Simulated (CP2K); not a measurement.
# NBrO (nitrosyl bromide): PBE0/TZV2P-MOLOPT-PBE0-GTH (core potential)

What is the vertical singlet–triplet gap of NBrO (nitrosyl bromide) at PBE0/TZV2P-MOLOPT-PBE0-GTH (core potential)? 

The results are computed with CP2K 2026.2.

3 further runs of the same task are left out: 3 that didn't finish.

### 1 The system as given

The species is NBrO (3 atoms), meant as a singlet with charge 0. SMILES: `O=NBr`. The shape is that of a PBE0-D4/def2-TZVP optimisation.

Bond lengths: O1–N2 1.126 Å, N2–Br3 2.117 Å. Angles: O1–N2–Br3 114.9°.

### 2 A single-point energy at PBE0/TZV2P-MOLOPT-PBE0-GTH (core potential)

The input, job.inp:

```
&GLOBAL
  PROJECT job
  RUN_TYPE ENERGY
  PRINT_LEVEL MEDIUM
&END GLOBAL

&FORCE_EVAL
  METHOD Quickstep
  &DFT
    BASIS_SET_FILE_NAME BASIS_MOLOPT_UZH
    BASIS_SET_FILE_NAME BASIS_ADMM_UZH
    POTENTIAL_FILE_NAME POTENTIAL_UZH
    ! Quickstep
    &QS
      METHOD GPW
      EPS_DEFAULT 1.0E-10
    &END QS
    ! plane-wave cutoff in Ry
    &MGRID
      CUTOFF 400
      REL_CUTOFF 50
      NGRIDS 4
    &END MGRID
    &POISSON
      PERIODIC NONE
      POISSON_SOLVER MULTIPOLE
    &END POISSON
    ! self-consistent field
    &SCF
      SCF_GUESS ATOMIC
      EPS_SCF 1.0E-06
      MAX_SCF 100
      ADDED_MOS 10
      &DIAGONALIZATION
        ALGORITHM STANDARD
      &END DIAGONALIZATION
      &MIXING
        METHOD DIRECT_P_MIXING
        ALPHA 0.4
      &END MIXING
    &END SCF
    ! functional
    &XC
      &XC_FUNCTIONAL
        &PBE
          SCALE_X 0.75
          SCALE_C 1.0
        &END PBE
      &END XC_FUNCTIONAL
      &HF
        FRACTION 0.25
        &SCREENING
          EPS_SCHWARZ 1.0E-09
        &END SCREENING
        &MEMORY
          MAX_MEMORY 1050
        &END MEMORY
      &END HF
    &END XC
    &AUXILIARY_DENSITY_MATRIX_METHOD
      ADMM_TYPE ADMMS
      EXCH_CORRECTION_FUNC PBEX
    &END AUXILIARY_DENSITY_MATRIX_METHOD
    ! extra output
    &PRINT
      &MOMENTS
        PERIODIC F
        REFERENCE COM
        MAX_MOMENT 1
      &END MOMENTS
      &MO ON
        ENERGIES T
        OCCUPATION_NUMBERS T
        NDIGITS 6
        &EACH
          QS_SCF 0
        &END EACH
        ADD_LAST NUMERIC
      &END MO
      &HIRSHFELD OFF
      &END HIRSHFELD
    &END PRINT
  &END DFT
  ! structure
  &SUBSYS
    ! vacuum box
    &CELL
      ABC 8.8 8.9 7.8
      PERIODIC NONE
    &END CELL
    &COORD
      O      5.319310     3.484960     4.302060
      N      4.332590     3.495280     3.760600
      Br     3.480690     5.415040     3.497940
    &END COORD
    &KIND O
      BASIS_SET ORB TZV2P-MOLOPT-PBE0-GTH-q6
      BASIS_SET AUX_FIT admm-tzp-q6
      POTENTIAL GTH-PBE0-q6
    &END KIND
    &KIND N
      BASIS_SET ORB TZV2P-MOLOPT-PBE0-GTH-q5
      BASIS_SET AUX_FIT admm-tzp-q5
      POTENTIAL GTH-PBE0-q5
    &END KIND
    &KIND Br
      BASIS_SET ORB TZV2P-MOLOPT-PBE0-GTH-q7
      BASIS_SET AUX_FIT admm-tzp-q7
      POTENTIAL GTH-PBE0-q7
    &END KIND
  &END SUBSYS
&END FORCE_EVAL
```

Run with:

```bash
OMP_NUM_THREADS=1 cp2k.psmp -i job.inp -o job.out
```

The log of the run, shortened:

```text
CP2K| version string:                                       CP2K version 2026.2
[...]
 GLOBAL| Method name                                                        CP2K
[...]
 GLOBAL| Run type                                                         ENERGY
[...]
 DFT| Spin restricted Kohn-Sham (RKS) calculation                            RKS
 DFT| Multiplicity                                                             1
[...]
 DFT| Charge                                                                   0
[...]
 FUNCTIONAL| PBE:
 QS| Method:                                                                 GPW
[...]
 QS| Density cutoff [a.u.]:                                                200.0
[...]
 QS| Relative density cutoff [a.u.]:                                        25.0
[...]
                             - Atoms:                                          3
[...]
                             - Spherical basis functions:                     87
[...]
 Number of electrons:                                                         18
[...]
     1 P_Mix/Diag. 0.40E+00    1.7     1.42254515       -37.9491524554 -3.79E+01
[...]
    19 DIIS/Diag.  0.26E-06    1.1     0.00000033       -39.3179374935 -1.13E-12
  *** SCF run converged in    19 steps ***
[...]
  Overlap energy of the core charge distribution:               0.00000022181211
  Self energy of the core charge distribution:                -94.25456296248568
  Core Hamiltonian energy:                                     24.90545567442167
  Hartree energy:                                              38.43740966263932
  Exchange-correlation energy:                                 -6.49281768049605
  Hartree-Fock Exchange energy:                                -1.91342240935242
  Total energy:                                               -39.31793749346103
[...]
                     Mulliken Population Analysis
 #  Atom  Element  Kind  Atomic population                           Net charge
       1     O        1          5.913993                              0.086007
       2     N        2          4.890951                              0.109049
       3     Br       3          7.195056                             -0.195056
 # Total charge                             18.000000                 -0.000000
[...]
  Dipole moment [Debye]
    X=  0.1154284E+01 Y= -0.1582816E+01 Z=  0.4692943E+00  Total=      2.0144263
 ENERGY| Total FORCE_EVAL ( QS ) energy [hartree]            -39.317937493461031
[...]
```

Wall time 22 s (1 thread of Arm Neoverse V2, shared host); peak memory 0.61 GiB.

### 3 The triplet at the same level

The input, qs.inp:

```
&GLOBAL
  PROJECT_NAME qs
  RUN_TYPE ENERGY
  PRINT_LEVEL MEDIUM
&END GLOBAL

&FORCE_EVAL
  METHOD QS
  &DFT
    BASIS_SET_FILE_NAME BASIS_MOLOPT_UZH
    BASIS_SET_FILE_NAME BASIS_ADMM_UZH
    POTENTIAL_FILE_NAME POTENTIAL_UZH
    MULTIPLICITY 3
    UKS T
    &QS
      METHOD GPW
      EPS_DEFAULT 1.0E-10
    &END QS
    &MGRID
      CUTOFF 400
      REL_CUTOFF 50
      NGRIDS 4
    &END MGRID
    &POISSON
      PERIODIC NONE
      POISSON_SOLVER MULTIPOLE
    &END POISSON
    &SCF
      SCF_GUESS ATOMIC
      EPS_SCF 1.0E-06
      MAX_SCF 30
      &OT
        MINIMIZER DIIS
        PRECONDITIONER FULL_SINGLE_INVERSE
      &END OT
      &OUTER_SCF
        EPS_SCF 1.0E-06
        MAX_SCF 5
      &END OUTER_SCF
    &END SCF
    &XC
      &XC_FUNCTIONAL
        &PBE
          SCALE_X 0.75
          SCALE_C 1.0
        &END PBE
      &END XC_FUNCTIONAL
      &HF
        FRACTION 0.25
        &SCREENING
          EPS_SCHWARZ 1.0E-09
        &END SCREENING
        &MEMORY
          MAX_MEMORY 1050
        &END MEMORY
      &END HF
    &END XC
    &AUXILIARY_DENSITY_MATRIX_METHOD
      ADMM_TYPE ADMMS
      EXCH_CORRECTION_FUNC PBEX
    &END AUXILIARY_DENSITY_MATRIX_METHOD
    &PRINT
      &MOMENTS
        PERIODIC F
        REFERENCE COM
        MAX_MOMENT 1
      &END MOMENTS
      &MO_CUBES
        NLUMO 3
        NHOMO -1
        WRITE_CUBE F
      &END MO_CUBES
      &HIRSHFELD OFF
      &END HIRSHFELD
    &END PRINT
  &END DFT
  &SUBSYS
    &CELL
      ABC 8.8 8.9 7.8
      PERIODIC NONE
    &END CELL
    &COORD
      O      5.319310     3.484960     4.302060
      N      4.332590     3.495280     3.760600
      Br     3.480690     5.415040     3.497940
    &END COORD
    &KIND O
      BASIS_SET ORB TZV2P-MOLOPT-PBE0-GTH-q6
      BASIS_SET AUX_FIT admm-tzp-q6
      POTENTIAL GTH-PBE0-q6
    &END KIND
    &KIND N
      BASIS_SET ORB TZV2P-MOLOPT-PBE0-GTH-q5
      BASIS_SET AUX_FIT admm-tzp-q5
      POTENTIAL GTH-PBE0-q5
    &END KIND
    &KIND Br
      BASIS_SET ORB TZV2P-MOLOPT-PBE0-GTH-q7
      BASIS_SET AUX_FIT admm-tzp-q7
      POTENTIAL GTH-PBE0-q7
    &END KIND
  &END SUBSYS
&END FORCE_EVAL
```

Run with:

```bash
OMP_NUM_THREADS=1 cp2k.psmp -i qs.inp -o qs.out
```

The log of the run, shortened:

```text
CP2K| version string:                                       CP2K version 2026.2
[...]
 GLOBAL| Method name                                                        CP2K
[...]
 GLOBAL| Run type                                                         ENERGY
[...]
 DFT| Spin unrestricted (spin-polarized) Kohn-Sham calculation               UKS
 DFT| Multiplicity                                                             3
[...]
 DFT| Charge                                                                   0
[...]
 FUNCTIONAL| PBE:
 QS| Method:                                                                 GPW
[...]
 QS| Density cutoff [a.u.]:                                                200.0
[...]
 QS| Relative density cutoff [a.u.]:                                        25.0
[...]
                             - Atoms:                                          3
[...]
                             - Spherical basis functions:                     87
[...]
 Number of electrons:                                                         10
[...]
     1 OT DIIS     0.80E-01    3.5     0.09158005       -37.9214721145 -3.79E+01
[...]
    14 OT DIIS     0.80E-01    2.9     0.00000098       -39.2583198140 -6.02E-10
  *** SCF run converged in    14 steps ***
[...]
  Overlap energy of the core charge distribution:               0.00000022181211
  Self energy of the core charge distribution:                -94.25456296248568
  Core Hamiltonian energy:                                     25.20755067848216
  Hartree energy:                                              38.26953253234316
  Exchange-correlation energy:                                 -6.53846967006939
  Hartree-Fock Exchange energy:                                -1.94237061411081
  Total energy:                                               -39.25831981402846
[...]
                     Mulliken Population Analysis
 #  Atom  Element  Kind  Atomic population (alpha,beta) Net charge  Spin moment
       1     O        1         3.276723     2.734688    -0.011411     0.542035
       2     N        2         2.860625     2.116517     0.022858     0.744108
       3     Br       3         3.862652     3.148795    -0.011447     0.713857
 # Total charge and spin       10.000000     8.000000    -0.000000     2.000000
[...]
 HOMO - LUMO gap [eV] :    3.460854
 ENERGY| Total FORCE_EVAL ( QS ) energy [hartree]            -39.258319814028461
[...]
```

Run time: 2.1 min. Hardware: 1 thread of Arm Neoverse V2, shared host; peak memory 0.79 GiB.

### 4 What came out

Level: PBE0/TZV2P-MOLOPT-PBE0-GTH (core potential).

```
                                        quantity         value
                           singlet: total energy  -39.31794 Eh
                          singlet: dipole moment        2.01 D
                            singlet: HOMO energy      -8.06 eV
                            singlet: LUMO energy      -3.70 eV
                          singlet: HOMO–LUMO gap       4.35 eV
                           triplet: total energy  -39.25832 Eh
                          triplet: dipole moment        0.06 D
     triplet: HOMO energy (highest over α and β)      -6.29 eV
      triplet: LUMO energy (lowest over α and β)      -5.34 eV
                                   triplet: ⟨S²⟩         2.015
vertical energy of the triplet above the singlet      1.622 eV
```

At this shape the triplet lies 1.62 eV (157 kJ/mol) above the singlet.
